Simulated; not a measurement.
# Ba6Ti6HNO18: the cost of one run

Method: DFT LDA, plane waves, PAW, scalar-relativistic, no spin polarisation.

## 1. Starting point

The cell holds 32 atoms (Ba6HNO18Ti6): a = 5.667 Å, b = 8.015 Å, c = 21.084 Å, α = 90.00°, β = 90.00°, γ = 90.00°.

The coordinates stand in the first input below.

## 2. The run

190 steps of 0.5 fs at constant energy.

Input file input.yaml:

```yaml
accuracy: low
crystal:
  lattice:
    - [5.667178, 0.0, 0.0]
    - [0.0, 8.0146, 0.0]
    - [0.0, 0.0, 21.083973]
  atoms:
    - { symbol: Ba, position: [0.5, 0.25, 0.0474294] }
    - { symbol: Ti, position: [0.0, 0.0, 0.0474294] }
    - { symbol: O, position: [0.25, 0.0, 0.1146271] }
    - { symbol: O, position: [0.75, 0.0, 0.1146271] }
    - { symbol: O, position: [0.0, 0.25, 0.0474294] }
    - { symbol: Ba, position: [0.0, 0.25, 0.1818248] }
    - { symbol: Ti, position: [0.5, 0.0, 0.1818248] }
    - { symbol: O, position: [0.75, 0.0, 0.2490225] }
    - { symbol: O, position: [0.25, 0.0, 0.2490225] }
    - { symbol: O, position: [0.5, 0.25, 0.1818248] }
    - { symbol: Ba, position: [0.5, 0.25, 0.3162202] }
    - { symbol: Ti, position: [0.0, 0.0, 0.3162202] }
    - { symbol: O, position: [0.25, 0.0, 0.3834179] }
    - { symbol: O, position: [0.75, 0.0, 0.3834179] }
    - { symbol: O, position: [0.0, 0.25, 0.3162202] }
    - { symbol: Ba, position: [0.5, 0.75, 0.0474294] }
    - { symbol: Ti, position: [0.0, 0.5, 0.0474294] }
    - { symbol: O, position: [0.25, 0.5, 0.1146271] }
    - { symbol: O, position: [0.75, 0.5, 0.1146271] }
    - { symbol: O, position: [0.0, 0.75, 0.0474294] }
    - { symbol: Ba, position: [0.0, 0.75, 0.1818248] }
    - { symbol: Ti, position: [0.5, 0.5, 0.1818248] }
    - { symbol: O, position: [0.75, 0.5, 0.2490225] }
    - { symbol: O, position: [0.25, 0.5, 0.2490225] }
    - { symbol: O, position: [0.5, 0.75, 0.1818248] }
    - { symbol: Ba, position: [0.5, 0.75, 0.3162202] }
    - { symbol: Ti, position: [0.0, 0.5, 0.3162202] }
    - { symbol: O, position: [0.25, 0.5, 0.3834179] }
    - { symbol: O, position: [0.75, 0.5, 0.3834179] }
    - { symbol: O, position: [0.0, 0.75, 0.3162202] }
    - { symbol: "N", position: [0.4289434, 0.6667042, 0.5518981] }
    - { symbol: H, position: [0.4438799, 0.6733474, 0.6007504] }
basis:
  ecutwfc: 420.0
kpoints:
  mp_grid: { grid: [2, 1, 1] }
hamiltonian:
  xc: lda
  pseudopotentials: { kind: paw, paw: { folder: soft_1 } }
scf:
  occupations: { method: fermi_dirac, width: 0.02 }
  lower_state_search: "off"
md:
  timestep: 0.5
  n_steps: 190
  ensemble: nve
  initial_velocities: zero
  seed: 77285
  initial_site_velocities:
    - { site: 30, velocity: [0.0, 0.0, -0.160324] }
    - { site: 31, velocity: [0.0, 0.0, -0.160324] }
  constraints: [{ sites: [0, 1, 2, 3, 4, 15, 16, 17, 18, 19] }]
```

Run with:

```sh
dft run input.yaml --threads 2 --pin off --max-ram 5120MiB --backend cpu --events-out ev --progress --plain --runs-dir out
```

What time and memory should one allow on 2 threads of Intel Xeon 6975P-C (Granite Rapids), shared host?

About 27 min, with a peak of 1.9 GiB.
